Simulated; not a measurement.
Working through energies of removing a hydrogen of C₂H₆O₂S, SMILES COC(O)S

Computed with the Python package of the program (0.2.0).

The cells in order, each with its output:

In [1]:
```python
import dft as az
```

In [2]:
```python
BASIS = 'def2-SVP'
XC = 'R2SCAN0'


def energy_of(molecule, charge=0, unpaired=0):
    calc = molecule.calculation().basis(gaussian=BASIS).functional(XC)
    if charge:
        calc = calc.charge(charge)
    if unpaired:
        calc = calc.spin('collinear', total=unpaired)
    report = calc.run(threads=1).report
    if report['published_state_doubts']:
        print('  doubts:', report['published_state_doubts'])
    return report['free_energy_ev']
```

In [3]:
```python
GEOMETRY = '''
C    -1.01580   -0.22720    1.14010
O    -0.82920    0.06740   -0.24710
C     0.48580   -0.17620   -0.63660
O     1.42540    0.88540   -0.18150
S     0.63550   -0.31930   -2.43590
H    -0.86110   -1.21450    1.36730
H    -2.09100    0.02440    1.34140
H    -0.41540    0.49040    1.74990
H     0.87500   -1.11120   -0.16310
H     1.69940    0.60110    0.70720
H     0.15680    0.92280   -2.62100
'''
```

In [4]:
```python
def without(molecule, index):
    rest = az.Crystal.molecule()
    for i, site in enumerate(molecule.cartesian_sites):
        if i != index:
            rest = rest.atom(site.symbol, site.position_ang)
    return rest
```

In [5]:
```python
c2h6o2s = az.Crystal.molecule()
for line in GEOMETRY.strip().splitlines():
    symbol, *xyz = line.split()
    c2h6o2s = c2h6o2s.atom(symbol, [float(v) for v in xyz])

whole = energy_of(c2h6o2s, 0)
hydrogen = energy_of(az.Crystal.molecule().atom('H', (0, 0, 0)), 0, 1)
print(f'E(molecule) = {whole:.5f} eV, E(H) = {hydrogen:.5f} eV')
for index in [7, 8, 9]:
    radical = energy_of(without(c2h6o2s, index), 0, 1)
    print(f'H{index}: homolysis {23.060548 * (radical + hydrogen - whole):.1f} kcal/mol')
    anion = energy_of(without(c2h6o2s, index), -1)
    print(f'H{index}: loss of a proton {23.060548 * (anion - whole):.1f} kcal/mol')
```
```text
E(molecule) = -17086.99020 eV, E(H) = -13.58464 eV
H7: homolysis 106.1 kcal/mol
H7: loss of a proton 427.1 kcal/mol
H8: homolysis 100.5 kcal/mol
H8: loss of a proton 415.2 kcal/mol
H9: homolysis 104.9 kcal/mol
H9: loss of a proton 391.9 kcal/mol
```

Reading the output:
- Total energies depend on the basis set; only differences at equal settings carry meaning.
- The geometry is a force-field or estimated start, not a minimum of this method, and the basis set is short of its limit. All parts are taken at fixed geometry, without zero-point energy.
- Anions want diffuse functions, which this basis lacks.
- Finished in 75 s on 1 thread of Arm Neoverse V2, with other jobs on the host, peak memory 0.38 GiB.
